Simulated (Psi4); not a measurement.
**H2Se (hydrogen selenide) at MP4/def2-TZVPP (sfX2C)**

Aim: the energy change on altering one bond length of H2Se (hydrogen selenide) at MP4/def2-TZVPP (sfX2C), from 2 runs. 

The results are computed with Psi4 1.11.

## 1. The molecule

H2Se: 3 atoms, total charge 0, spin state singlet. As SMILES, `[SeH2]`. The shape comes from GFN2-xTB, which is rough for such elements, and wasn't checked as a minimum.

Bond lengths: Se1–H2 1.438 Å, Se1–H3 1.438 Å. Angles: H2–Se1–H3 91.2°.

## 2. A single-point energy at MP4/def2-TZVPP (sfX2C)

File run.py:

```python
import psi4

psi4.set_memory('1600 MB')
psi4.set_num_threads(1)
psi4.core.set_output_file('h2se.out', False)

geom = psi4.geometry("""
0 1
Se     0.549910    -0.269430     0.274820
H      0.044450     1.070610     0.141020
H     -0.594360    -0.801190    -0.415830
symmetry c1
""")

psi4.set_options({
    'basis': 'def2-TZVPP',
    'reference': 'rhf',
    'scf_type': 'pk',
    'freeze_core': True,
    'relativistic': 'x2c',
})

E = psi4.energy("mp4")
print('E =', round(E, 9))
```

On the command line:

```sh
$ python run.py
```

h2se.out:

```text
[...]
  Running in c1 symmetry.
[...]
  Nuclear repulsion =   25.273568766473527
[...]
  Multiplicity = 1
[...]
  Nalpha       = 18
  Nbeta        = 18
[...]
    Number of basis functions: 76
[...]
    WARNING: The X2C and Dirac Hamiltonians have substatially different eigenvalues!
             This is probably caused by the recontraction of the basis set.
[...]
   @RHF iter   1: -2422.37795709421880   -2.50491e+00   2.42147e-02 DIIS/ADIIS
[...]
   @RHF iter  10: -2422.98966883947605   -1.59162e-11   6.43527e-09 DIIS
[...]
    Orbital Energies [Eh]
    ---------------------
    Doubly Occupied:
       1A   -466.667257     2A    -62.158372     3A    -54.866397
       4A    -54.865825     5A    -54.864961     6A     -9.142094
       7A     -6.717601     8A     -6.714814     9A     -6.709693
      10A     -2.589253    11A     -2.587019    12A     -2.580931
      13A     -2.577712    14A     -2.577293    15A     -0.948625
      16A     -0.557997    17A     -0.480783    18A     -0.358986
[...]
  @RHF Final Energy: -2422.98966883947605
   => Energetics <=
    Nuclear Repulsion Energy =             25.2735687664735273
    One-Electron Energy =               -3420.5952530513350212
    Two-Electron Energy =                 972.3320154453851956
    Total Energy =                      -2422.9896688394765079
[...]
 Multipole Moments:
 ------------------------------------------------------------------------------------
     Multipole            Electronic (a.u.)      Nuclear  (a.u.)        Total (a.u.)
 ------------------------------------------------------------------------------------
 L = 1.  Multiply by 2.5417464519 to convert [e a0] to [Debye]
 Dipole X            :          1.6554588           -1.9401519           -0.2846931
 Dipole Y            :         -0.7294419            0.8548884            0.1254466
 Dipole Z            :         -0.0000000            0.0000000           -0.0000000
 Magnitude           :                                                    0.3111061
[...]
      * MP2 total energy:                  -2423.279404433863
[...]
      * MP3 total energy:                  -2423.288265461050
[...]
```

On the terminal:

```text
E = -2423.303312138
```

Run time: 5.7 s. Hardware: 1 thread of AMD EPYC 9R45 (Zen 5), shared host; peak memory 0.44 GiB.

## 3. The distorted shape, same level

File job.dat:

```
memory 1600 MB

molecule {
  0 1
  Se     0.650994    -0.537416     0.301578
  H      0.044450     1.070610     0.141020
  H     -0.493276    -1.069176    -0.389072
  units angstrom
  symmetry c1
}

set {
  basis def2-TZVPP
  reference rhf
  scf_type pk
  freeze_core true
  relativistic x2c
}

energy("mp4")
```

On the command line:

```sh
$ psi4 job.dat job.out -n 1
```

job.out:

```text
[...]
  Running in c1 symmetry.
[...]
  Nuclear repulsion =   23.164701945213498
[...]
  Multiplicity = 1
[...]
  Nalpha       = 18
  Nbeta        = 18
[...]
    Number of basis functions: 76
[...]
    WARNING: The X2C and Dirac Hamiltonians have substatially different eigenvalues!
             This is probably caused by the recontraction of the basis set.
[...]
   @RHF iter   1: -2422.31116141704342   -2.63498e+00   2.43710e-02 ADIIS/DIIS
[...]
   @RHF iter  11: -2422.96593897192179   -9.09495e-13   3.12942e-09 DIIS
[...]
    Orbital Energies [Eh]
    ---------------------
    Doubly Occupied:
       1A   -466.681307     2A    -62.169832     3A    -54.878492
       4A    -54.877731     5A    -54.876662     6A     -9.151572
       7A     -6.726773     8A     -6.724220     9A     -6.718533
      10A     -2.598587    11A     -2.597057    12A     -2.590156
      13A     -2.586741    14A     -2.585922    15A     -0.925832
      16A     -0.530390    17A     -0.463636    18A     -0.359859
[...]
  @RHF Final Energy: -2422.96593897192179
   => Energetics <=
    Nuclear Repulsion Energy =             23.1647019452134977
    One-Electron Energy =               -3416.1746797905680069
    Two-Electron Energy =                 970.0440388734328963
    Total Energy =                      -2422.9659389719217870
[...]
 Multipole Moments:
 ------------------------------------------------------------------------------------
     Multipole            Electronic (a.u.)      Nuclear  (a.u.)        Total (a.u.)
 ------------------------------------------------------------------------------------
 L = 1.  Multiply by 2.5417464519 to convert [e a0] to [Debye]
 Dipole X            :          1.7803597           -2.0469246           -0.2665649
 Dipole Y            :         -1.0877497            1.1383275            0.0505778
 Dipole Z            :         -0.0000000           -0.0000000           -0.0000000
 Magnitude           :                                                    0.2713208
[...]
      * MP2 total energy:                  -2423.256406056778
[...]
      * MP3 total energy:                  -2423.266479772745
[...]
```

It took 5.7 s on 1 thread of AMD EPYC 9R45 (Zen 5), shared host; peak memory 0.44 GiB.

## 4. Outcome

Level: MP4/def2-TZVPP (sfX2C), 9 core orbitals frozen.

| quantity | value |
| --- | --- |
| first shape: total energy | -2423.30331 Eh |
| first shape: HOMO energy (Hartree–Fock orbitals) | -9.77 eV |
| first shape: LUMO energy (Hartree–Fock orbitals) | 3.38 eV |
| first shape: HOMO–LUMO gap (Hartree–Fock orbitals) | 13.15 eV |
| first shape: correlation energy (9 core orbitals frozen) | -313.6 mEh |
| distorted shape: total energy | -2423.28245 Eh |
| distorted shape: HOMO energy (Hartree–Fock orbitals) | -9.79 eV |
| distorted shape: LUMO energy (Hartree–Fock orbitals) | 2.07 eV |
| distorted shape: HOMO–LUMO gap (Hartree–Fock orbitals) | 11.86 eV |
| distorted shape: correlation energy (9 core orbitals frozen) | -316.5 mEh |
| energy change with the Se1–H2 bond stretched from 1.438 to 1.726 Å | 0.568 eV |

What this shows: With the Se1–H2 bond stretched from 1.438 to 1.726 Å the energy rises by 0.57 eV (13.1 kcal/mol). The first shape isn't relaxed at this level, so the change isn't measured from a minimum. The basis (first shape) was contracted for non-relativistic atoms, which limits what the relativistic Hamiltonian can do in the core. The basis (distorted shape) was contracted for non-relativistic atoms, which limits what the relativistic Hamiltonian can do in the core.
